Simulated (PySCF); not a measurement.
# C₂H₇Ge₂N: core binding energies at several levels of theory

Aim: compute the core binding energies of C₂H₇Ge₂N (`N#[C][GeH2][CH2][GeH3]`) at several levels, and see how far they spread and what each costs.

Computed with PySCF 2.14.0, with density-fitted response routines of our own, on a single molecule in the gas phase. Atoms count from 0, in the outputs and in this text.

## 1. The molecule as given

12 atoms, charge 0, multiplicity 1; geometry from: GFN2-xTB. The atoms were then displaced at random by about 0.01 Å, so the start is not that level's minimum.

Bonds of the start (Å): N0–C1 1.15, C1–Ge2 1.92, Ge2–C3 1.93, C3–Ge4 1.97, Ge2–H5 1.50, Ge2–H6 1.51, C3–H7 1.10, C3–H8 1.06, Ge4–H9 1.51, Ge4–H10 1.49, Ge4–H11 1.48.

## 2. Geometry optimisation at PBE0-D3(BJ)/def2-SVP

What the job is given:

```
{"job": {"xc": "PBE0", "basis": "def2-SVP", "d3": "d3bj", "grid": 1, "shake": 0.01, "kind": "geom"}, "charge": 0, "multiplicity": 1}
N      3.232510     0.560210     0.062970
C      2.299110    -0.113380     0.128080
Ge     0.748040    -1.247760     0.216550
C     -0.642950    -0.447750    -0.848790
Ge    -1.235260     1.305420    -0.169350
H      0.441430    -1.360700     1.683460
H      1.227010    -2.587640    -0.294640
H     -1.513810    -1.124190    -0.861710
H     -0.335950    -0.340810    -1.856950
H     -1.729270     1.194540     1.257140
H     -0.109440     2.279230    -0.171590
H     -2.341740     1.854570    -0.992270
```

Launch:

```sh
> OMP_NUM_THREADS=1 python probes_run.py task.json out
```

The driver reads the jobs from task.json and runs them one after another.

What it wrote:

```text
step   0  E = -4287.85292903  max force = 0.028165
step   1  E = -4287.85738733  max force = 0.008632
step   2  E = -4287.85775013  max force = 0.001956
step   3  E = -4287.85776427  max force = 0.000364
optimisation converged
```

Run time: 42 s. Hardware: 1 thread of Arm Neoverse V1, shared host; peak memory 0.54 GiB.

The steps of the relaxation:

| step | energy from step 0 (eV) | largest force component (eV/Å) |
| --- | --- | --- |
| 0 | 0.0000 | 1.4483 |
| 1 | -0.1213 | 0.4439 |
| 2 | -0.1312 | 0.1006 |
| 3 | -0.1316 | 0.0187 |

Close pairs (by a distance rule), those that changed most:

| bond | before (Å) | after (Å) | change (Å) |
| --- | --- | --- | --- |
| Ge4–H11 | 1.484 | 1.539 | +0.055 |
| Ge4–H10 | 1.489 | 1.536 | +0.048 |
| C3–H8 | 1.059 | 1.101 | +0.042 |
| Ge2–H5 | 1.503 | 1.535 | +0.032 |
| Ge4–H9 | 1.514 | 1.540 | +0.026 |
| Ge2–H6 | 1.512 | 1.535 | +0.023 |
| Ge2–C3 | 1.926 | 1.942 | +0.016 |
| C1–Ge2 | 1.924 | 1.933 | +0.009 |

The final coordinates are the input of the step that follows.

| at the end point | value |
| --- | --- |
| point group (found at 0.08 Å tolerance) | C1 |
| rotational constants (GHz, main isotopes) | 3.094, 0.945, 0.763 |
| dipole moment (D) | 4.10 |

## 3. Core-electron binding energies: SCAN, X2C

What the job is given:

```
{"job": {"kind": "xps"}, "charge": 0, "multiplicity": 1}
N      3.480902     0.772470    -0.024110
C      2.550639     0.085780     0.063939
Ge     0.995644    -1.054768     0.192702
C     -0.438954    -0.199450    -0.798814
Ge    -0.987237     1.557031    -0.112752
H      0.680121    -1.177996     1.689748
H      1.415685    -2.410041    -0.393638
H     -1.310263    -0.873761    -0.790338
H     -0.118760    -0.091001    -1.846862
H     -1.487919     1.399942     1.335054
H      0.206415     2.524029    -0.139677
H     -2.126096     2.108366    -0.988687
```

With the program's defaults for keys left out, this is: delta-SCF UKS SCAN, pcX-2 on the ionised atom, pcseg-1 elsewhere, spin-free X2C.

What it wrote:

```text
ground state, core basis on atom 0 (N), 162 functions
  cycle   1  E = -4322.99598874  |g| = 5.14e-01
  cycle   2  E = -4322.77843963  |g| = 1.06e+00
  cycle   3  E = -4323.03732321  |g| = 3.37e-01
  cycle   4  E = -4323.06265781  |g| = 5.30e-02
  cycle   5  E = -4323.06334056  |g| = 2.40e-02
  cycle   6  E = -4323.06351543  |g| = 3.86e-03
  cycle   7  E = -4323.06352223  |g| = 1.67e-03
  cycle   8  E = -4323.06352358  |g| = 3.86e-04
  E(ground) = -4323.33019917 Eh
hole in N 1s of atom 0
  cycle   1  E = -4307.47162226  |g| = 1.84e+00
  cycle   2  E = -4302.67158505  |g| = 2.78e+00
  cycle   3  E = -4307.42762025  |g| = 1.01e+00
  cycle   4  E = -4307.88840600  |g| = 8.38e-01
  cycle   5  E = -4308.14249246  |g| = 3.05e-01
  cycle   6  E = -4308.17414271  |g| = 9.78e-02
  cycle   7  E = -4308.17974647  |g| = 3.56e-02
  cycle   8  E = -4308.18062131  |g| = 1.13e-02
  cycle   9  E = -4308.18078208  |g| = 6.85e-03
  cycle  10  E = -4308.18085763  |g| = 3.36e-03
  cycle  11  E = -4308.18087921  |g| = 1.54e-03
  cycle  12  E = -4308.18088151  |g| = 4.25e-04
  E(ion) = -4308.44749047 Eh   <S^2> = 0.8202   hole on atom = 1.000   binding energy = 404.979 eV
ground state, core basis on atom 1 (C), 162 functions
  cycle   1  E = -4323.05418469  |g| = 5.84e-02
  cycle   2  E = -4323.05363769  |g| = 5.26e-02
  cycle   3  E = -4323.05324630  |g| = 6.66e-02
  cycle   4  E = -4323.05426045  |g| = 3.93e-03
  cycle   5  E = -4323.05426805  |g| = 3.54e-04
  E(ground) = -4323.32424371 Eh
hole in C 1s of atom 1
  cycle   1  E = -4311.78298805  |g| = 1.50e+00
  cycle   2  E = -4305.92355127  |g| = 2.66e+00
  cycle   3  E = -4307.75304013  |g| = 1.75e+00
  cycle   4  E = -4311.96260634  |g| = 9.35e-01
  cycle   5  E = -4311.85423306  |g| = 6.78e-01
  cycle   6  E = -4312.33204438  |g| = 8.82e-02
  cycle   7  E = -4312.33679039  |g| = 6.04e-02
  cycle   8  E = -4312.33868229  |g| = 2.96e-02
  cycle   9  E = -4312.33922871  |g| = 1.42e-02
  cycle  10  E = -4312.33943578  |g| = 5.86e-03
  cycle  11  E = -4312.33951424  |g| = 3.40e-03
  cycle  12  E = -4312.33954794  |g| = 1.91e-03
  cycle  13  E = -4312.33955730  |g| = 6.55e-04
  cycle  14  E = -4312.33955866  |g| = 1.56e-04
  E(ion) = -4312.60782525 Eh   <S^2> = 0.8271   hole on atom = 1.000   binding energy = 291.609 eV
ground state, core basis on atom 3 (C), 162 functions
  cycle   1  E = -4323.05104985  |g| = 5.91e-02
  cycle   2  E = -4323.05032659  |g| = 5.95e-02
  cycle   3  E = -4323.05020682  |g| = 6.40e-02
  cycle   4  E = -4323.05113536  |g| = 8.57e-03
  cycle   5  E = -4323.05116000  |g| = 1.18e-03
  cycle   6  E = -4323.05115939  |g| = 1.81e-04
  E(ground) = -4323.31913218 Eh
hole in C 1s of atom 3
  cycle   1  E = -4311.77591962  |g| = 1.51e+00
  cycle   2  E = -4310.80158981  |g| = 1.97e+00
  cycle   3  E = -4312.27468864  |g| = 4.56e-01
  cycle   4  E = -4312.20035195  |g| = 5.86e-01
  cycle   5  E = -4312.36704980  |g| = 1.06e-01
  cycle   6  E = -4312.37210375  |g| = 1.90e-02
  cycle   7  E = -4312.37229885  |g| = 7.51e-03
  cycle   8  E = -4312.37233848  |g| = 1.75e-03
  cycle   9  E = -4312.37234157  |g| = 7.81e-04
  cycle  10  E = -4312.37234043  |g| = 3.03e-04
  E(ion) = -4312.63940289 Eh   <S^2> = 0.7710   hole on atom = 1.000   binding energy = 290.610 eV
```

It took 23 s on 1 thread of Arm Neoverse V1, shared host; peak memory 0.53 GiB.

Binding energies by hole, beside the orbital energy of the ground state; the difference holds orbital relaxation and, for a density functional, its self-interaction error:

| hole | stands for | environment | ΔSCF (eV) | −ε (eV) | ⟨S²⟩ |
| --- | --- | --- | --- | --- | --- |
| N1s on N0 | N0 | nitrile nitrogen | 404.98 | 386.1 | 0.820 |
| C1s on C1 | C1 | nitrile carbon | 291.61 | 274.3 | 0.827 |
| C1s on C3 | C3 | sp3 CH2 bonded to 2 Ge | 290.61 | 274.5 | 0.771 |

## 4. X-ray photoelectron lines: B3LYP, X2C

The job, as its differences from that of step 3:

```diff
@@ -1,2 +1,2 @@
-{"job": {"kind": "xps"}, "charge": 0, "multiplicity": 1}
+{"job": {"kind": "xps", "xc": "B3LYP"}, "charge": 0, "multiplicity": 1}
 N      3.480902     0.772470    -0.024110
```

With the program's defaults for keys left out, this is: delta-SCF UKS B3LYP, pcX-2 on the ionised atom, pcseg-1 elsewhere, spin-free X2C.

What it wrote:

```text
ground state, core basis on atom 0 (N), 162 functions
  cycle   1  E = -4323.24305459  |g| = 4.93e-01
  cycle   2  E = -4323.04875694  |g| = 1.03e+00
  cycle   3  E = -4323.29652286  |g| = 1.90e-01
  cycle   4  E = -4323.30424404  |g| = 4.73e-02
  cycle   5  E = -4323.30477394  |g| = 1.61e-02
  cycle   6  E = -4323.30484582  |g| = 1.88e-03
  cycle   7  E = -4323.30484692  |g| = 4.46e-04
  E(ground) = -4323.31212335 Eh
hole in N 1s of atom 0
  cycle   1  E = -4307.72171719  |g| = 1.85e+00
  cycle   2  E = -4303.39827912  |g| = 2.83e+00
  cycle   3  E = -4307.87172287  |g| = 8.79e-01
  cycle   4  E = -4308.19826611  |g| = 7.37e-01
  cycle   5  E = -4308.40092641  |g| = 2.19e-01
  cycle   6  E = -4308.41687617  |g| = 6.04e-02
  cycle   7  E = -4308.41882721  |g| = 2.35e-02
  cycle   8  E = -4308.41913995  |g| = 5.47e-03
  cycle   9  E = -4308.41916913  |g| = 2.46e-03
  cycle  10  E = -4308.41917961  |g| = 1.12e-03
  cycle  11  E = -4308.41918245  |g| = 5.52e-04
  cycle  12  E = -4308.41918378  |g| = 8.44e-05
  E(ion) = -4308.42634721 Eh   <S^2> = 0.7778   hole on atom = 1.000   binding energy = 405.063 eV
ground state, core basis on atom 1 (C), 162 functions
  cycle   1  E = -4323.29745956  |g| = 5.40e-02
  cycle   2  E = -4323.29581441  |g| = 9.42e-02
  cycle   3  E = -4323.29761104  |g| = 2.41e-02
  cycle   4  E = -4323.29773530  |g| = 2.83e-03
  cycle   5  E = -4323.29773656  |g| = 3.13e-04
  E(ground) = -4323.30512447 Eh
hole in C 1s of atom 1
  cycle   1  E = -4312.02989405  |g| = 1.51e+00
  cycle   2  E = -4306.37929834  |g| = 2.70e+00
  cycle   3  E = -4311.88979358  |g| = 1.02e+00
  cycle   4  E = -4312.31369166  |g| = 7.83e-01
  cycle   5  E = -4312.56152538  |g| = 1.77e-01
  cycle   6  E = -4312.57348082  |g| = 6.89e-02
  cycle   7  E = -4312.57593155  |g| = 2.19e-02
  cycle   8  E = -4312.57624199  |g| = 6.28e-03
  cycle   9  E = -4312.57630292  |g| = 3.18e-03
  cycle  10  E = -4312.57633985  |g| = 1.68e-03
  cycle  11  E = -4312.57635169  |g| = 5.46e-04
  cycle  12  E = -4312.57635187  |g| = 1.36e-04
  E(ion) = -4312.58358126 Eh   <S^2> = 0.7841   hole on atom = 1.000   binding energy = 291.748 eV
ground state, core basis on atom 3 (C), 162 functions
  cycle   1  E = -4323.29334440  |g| = 4.37e-02
  cycle   2  E = -4323.29313508  |g| = 3.59e-02
  cycle   3  E = -4323.29319174  |g| = 3.30e-02
  cycle   4  E = -4323.29340905  |g| = 9.54e-03
  cycle   5  E = -4323.29343074  |g| = 7.70e-04
  cycle   6  E = -4323.29343330  |g| = 8.13e-05
  E(ground) = -4323.30081309 Eh
hole in C 1s of atom 3
  cycle   1  E = -4312.02488737  |g| = 1.52e+00
  cycle   2  E = -4311.24613050  |g| = 1.90e+00
  cycle   3  E = -4312.56573500  |g| = 3.27e-01
  cycle   4  E = -4312.56437427  |g| = 3.29e-01
  cycle   5  E = -4312.61181954  |g| = 6.53e-02
  cycle   6  E = -4312.61375854  |g| = 8.29e-03
  cycle   7  E = -4312.61380350  |g| = 2.56e-03
  cycle   8  E = -4312.61380988  |g| = 7.99e-04
  cycle   9  E = -4312.61380965  |g| = 3.10e-04
  E(ion) = -4312.62116783 Eh   <S^2> = 0.7615   hole on atom = 1.000   binding energy = 290.608 eV
```

Run time: 41 s. Hardware: 1 thread of Arm Neoverse V1, shared host; peak memory 0.71 GiB.

The holes in one table. −ε is the ground-state orbital energy:

| hole | stands for | environment | ΔSCF (eV) | −ε (eV) | ⟨S²⟩ |
| --- | --- | --- | --- | --- | --- |
| N1s on N0 | N0 | nitrile nitrogen | 405.06 | 389.9 | 0.778 |
| C1s on C1 | C1 | nitrile carbon | 291.75 | 277.7 | 0.784 |
| C1s on C3 | C3 | sp3 CH2 bonded to 2 Ge | 290.61 | 277.7 | 0.762 |

## 5. Core-electron binding energies: PBE0, X2C

The job, as its differences from that of step 4:

```diff
@@ -1,2 +1,2 @@
-{"job": {"kind": "xps", "xc": "B3LYP"}, "charge": 0, "multiplicity": 1}
+{"job": {"kind": "xps", "xc": "PBE0"}, "charge": 0, "multiplicity": 1}
 N      3.480902     0.772470    -0.024110
```

Method: delta-SCF UKS PBE0, pcX-2 on the ionised atom, pcseg-1 elsewhere, spin-free X2C.

What it wrote:

```text
ground state, core basis on atom 0 (N), 162 functions
  cycle   1  E = -4322.45323129  |g| = 4.42e-01
  cycle   2  E = -4322.31525835  |g| = 8.95e-01
  cycle   3  E = -4322.49942599  |g| = 1.41e-01
  cycle   4  E = -4322.50363695  |g| = 4.16e-02
  cycle   5  E = -4322.50404617  |g| = 1.23e-02
  cycle   6  E = -4322.50408895  |g| = 1.35e-03
  cycle   7  E = -4322.50409106  |g| = 3.58e-04
  E(ground) = -4322.50989017 Eh
hole in N 1s of atom 0
  cycle   1  E = -4306.93758934  |g| = 1.85e+00
  cycle   2  E = -4303.94033087  |g| = 2.68e+00
  cycle   3  E = -4307.30559871  |g| = 6.85e-01
  cycle   4  E = -4307.47611184  |g| = 6.12e-01
  cycle   5  E = -4307.62605218  |g| = 1.70e-01
  cycle   6  E = -4307.63638114  |g| = 3.27e-02
  cycle   7  E = -4307.63697012  |g| = 1.65e-02
  cycle   8  E = -4307.63716311  |g| = 5.55e-03
  cycle   9  E = -4307.63720944  |g| = 2.97e-03
  cycle  10  E = -4307.63723729  |g| = 1.13e-03
  cycle  11  E = -4307.63724046  |g| = 4.01e-04
  E(ion) = -4307.64293771 Eh   <S^2> = 0.7879   hole on atom = 1.000   binding energy = 404.550 eV
ground state, core basis on atom 1 (C), 162 functions
  cycle   1  E = -4322.49685011  |g| = 6.93e-02
  cycle   2  E = -4322.49516747  |g| = 9.63e-02
  cycle   3  E = -4322.49688814  |g| = 3.70e-02
  cycle   4  E = -4322.49718748  |g| = 9.49e-04
  cycle   5  E = -4322.49718564  |g| = 2.10e-04
  E(ground) = -4322.50309822 Eh
hole in C 1s of atom 1
  cycle   1  E = -4311.24843209  |g| = 1.51e+00
  cycle   2  E = -4306.13072992  |g| = 2.66e+00
  cycle   3  E = -4311.24423025  |g| = 9.15e-01
  cycle   4  E = -4311.55990632  |g| = 7.49e-01
  cycle   5  E = -4311.78537772  |g| = 1.47e-01
  cycle   6  E = -4311.79394214  |g| = 5.48e-02
  cycle   7  E = -4311.79554465  |g| = 1.84e-02
  cycle   8  E = -4311.79580785  |g| = 7.14e-03
  cycle   9  E = -4311.79592037  |g| = 4.24e-03
  cycle  10  E = -4311.79600537  |g| = 1.93e-03
  cycle  11  E = -4311.79602176  |g| = 5.12e-04
  cycle  12  E = -4311.79602511  |g| = 1.43e-04
  E(ion) = -4311.80177636 Eh   <S^2> = 0.8025   hole on atom = 1.000   binding energy = 291.198 eV
ground state, core basis on atom 3 (C), 162 functions
  cycle   1  E = -4322.49291970  |g| = 6.02e-02
  cycle   2  E = -4322.49273353  |g| = 3.65e-02
  cycle   3  E = -4322.49264422  |g| = 4.25e-02
  cycle   4  E = -4322.49302734  |g| = 9.06e-03
  cycle   5  E = -4322.49304761  |g| = 1.08e-03
  cycle   6  E = -4322.49304660  |g| = 9.16e-05
  E(ground) = -4322.49896407 Eh
hole in C 1s of atom 3
  cycle   1  E = -4311.24195440  |g| = 1.52e+00
  cycle   2  E = -4310.63732851  |g| = 1.77e+00
  cycle   3  E = -4311.78834675  |g| = 3.05e-01
  cycle   4  E = -4311.79906698  |g| = 2.63e-01
  cycle   5  E = -4311.82907127  |g| = 5.72e-02
  cycle   6  E = -4311.83056221  |g| = 6.51e-03
  cycle   7  E = -4311.83059020  |g| = 2.42e-03
  cycle   8  E = -4311.83059836  |g| = 8.77e-04
  cycle   9  E = -4311.83059751  |g| = 2.93e-04
  E(ion) = -4311.83648891 Eh   <S^2> = 0.7653   hole on atom = 1.000   binding energy = 290.141 eV
```

Run time: 40 s. Hardware: 1 thread of Arm Neoverse V1, shared host; peak memory 0.75 GiB.

Binding energies by hole, beside the orbital energy of the ground state; the difference holds orbital relaxation and, for a density functional, its self-interaction error:

| hole | stands for | environment | ΔSCF (eV) | −ε (eV) | ⟨S²⟩ |
| --- | --- | --- | --- | --- | --- |
| N1s on N0 | N0 | nitrile nitrogen | 404.55 | 391.7 | 0.788 |
| C1s on C1 | C1 | nitrile carbon | 291.20 | 279.1 | 0.802 |
| C1s on C3 | C3 | sp3 CH2 bonded to 2 Ge | 290.14 | 279.2 | 0.765 |

## 6. Core-electron binding energies: PBE, X2C

The job, as its differences from that of step 5:

```diff
@@ -1,2 +1,2 @@
-{"job": {"kind": "xps", "xc": "PBE0"}, "charge": 0, "multiplicity": 1}
+{"job": {"kind": "xps", "xc": "PBE"}, "charge": 0, "multiplicity": 1}
 N      3.480902     0.772470    -0.024110
```

With the program's defaults for keys left out, this is: delta-SCF UKS PBE, pcX-2 on the ionised atom, pcseg-1 elsewhere, spin-free X2C.

What it wrote:

```text
ground state, core basis on atom 0 (N), 162 functions
  cycle   1  E = -4322.32994532  |g| = 5.44e-01
  cycle   2  E = -4321.99849866  |g| = 1.26e+00
  cycle   3  E = -4322.36937319  |g| = 3.96e-01
  cycle   4  E = -4322.40334869  |g| = 7.33e-02
  cycle   5  E = -4322.40463311  |g| = 3.00e-02
  cycle   6  E = -4322.40490211  |g| = 5.48e-03
  cycle   7  E = -4322.40490917  |g| = 1.32e-03
  cycle   8  E = -4322.40491375  |g| = 2.83e-04
  E(ground) = -4322.41295469 Eh
hole in N 1s of atom 0
  cycle   1  E = -4306.85449587  |g| = 1.86e+00
  cycle   2  E = -4301.58894242  |g| = 2.96e+00
  cycle   3  E = -4306.70281666  |g| = 1.07e+00
  cycle   4  E = -4307.14719334  |g| = 1.00e+00
  cycle   5  E = -4307.50723707  |g| = 3.30e-01
  cycle   6  E = -4307.54355844  |g| = 1.35e-01
  cycle   7  E = -4307.55364761  |g| = 3.63e-02
  cycle   8  E = -4307.55440210  |g| = 1.01e-02
  cycle   9  E = -4307.55446625  |g| = 3.24e-03
  cycle  10  E = -4307.55447577  |g| = 8.53e-04
  cycle  11  E = -4307.55447634  |g| = 4.19e-04
  E(ion) = -4307.56238918 Eh   <S^2> = 0.7742   hole on atom = 1.000   binding energy = 404.104 eV
ground state, core basis on atom 1 (C), 162 functions
  cycle   1  E = -4322.39693334  |g| = 8.62e-02
  cycle   2  E = -4322.39073774  |g| = 1.75e-01
  cycle   3  E = -4322.39663092  |g| = 6.10e-02
  cycle   4  E = -4322.39744683  |g| = 6.33e-03
  cycle   5  E = -4322.39745898  |g| = 8.63e-04
  cycle   6  E = -4322.39745886  |g| = 4.64e-04
  E(ground) = -4322.40565530 Eh
hole in C 1s of atom 1
  cycle   1  E = -4311.16375043  |g| = 1.52e+00
  cycle   2  E = -4304.83692022  |g| = 2.85e+00
  cycle   3  E = -4307.05611957  |g| = 1.77e+00
  cycle   4  E = -4311.17973193  |g| = 1.12e+00
  cycle   5  E = -4307.18547741  |g| = 1.94e+00
  cycle   6  E = -4311.64651450  |g| = 2.86e-01
  cycle   7  E = -4311.70330889  |g| = 1.44e-01
  cycle   8  E = -4311.70959225  |g| = 9.03e-02
  cycle   9  E = -4311.71372970  |g| = 3.05e-02
  cycle  10  E = -4311.71425887  |g| = 7.62e-03
  cycle  11  E = -4311.71430071  |g| = 2.22e-03
  cycle  12  E = -4311.71430128  |g| = 1.23e-03
  cycle  13  E = -4311.71430112  |g| = 3.77e-04
  E(ion) = -4311.72229223 Eh   <S^2> = 0.7779   hole on atom = 1.000   binding energy = 290.709 eV
ground state, core basis on atom 3 (C), 162 functions
  cycle   1  E = -4322.39314625  |g| = 7.39e-02
  cycle   2  E = -4322.39239686  |g| = 6.17e-02
  cycle   3  E = -4322.39162255  |g| = 8.59e-02
  cycle   4  E = -4322.39313689  |g| = 2.43e-02
  cycle   5  E = -4322.39328669  |g| = 1.86e-03
  cycle   6  E = -4322.39329079  |g| = 2.48e-04
  E(ground) = -4322.40147645 Eh
hole in C 1s of atom 3
  cycle   1  E = -4311.15477303  |g| = 1.53e+00
  cycle   2  E = -4309.77429393  |g| = 2.22e+00
  cycle   3  E = -4311.61884024  |g| = 5.15e-01
  cycle   4  E = -4311.46346066  |g| = 7.55e-01
  cycle   5  E = -4311.73540794  |g| = 1.37e-01
  cycle   6  E = -4311.74415628  |g| = 2.70e-02
  cycle   7  E = -4311.74458822  |g| = 8.57e-03
  cycle   8  E = -4311.74463108  |g| = 1.24e-03
  cycle   9  E = -4311.74463032  |g| = 3.72e-04
  E(ion) = -4311.75279026 Eh   <S^2> = 0.7624   hole on atom = 1.000   binding energy = 289.766 eV
```

Run time: 16 s. Hardware: 1 thread of Arm Neoverse V1, shared host; peak memory 0.55 GiB.

Binding energies by hole, beside the orbital energy of the ground state; the difference holds orbital relaxation and, for a density functional, its self-interaction error:

| hole | stands for | environment | ΔSCF (eV) | −ε (eV) | ⟨S²⟩ |
| --- | --- | --- | --- | --- | --- |
| N1s on N0 | N0 | nitrile nitrogen | 404.10 | 380.7 | 0.774 |
| C1s on C1 | C1 | nitrile carbon | 290.71 | 269.8 | 0.778 |
| C1s on C3 | C3 | sp3 CH2 bonded to 2 Ge | 289.77 | 269.9 | 0.762 |

(Continued in part 2 of 2.)
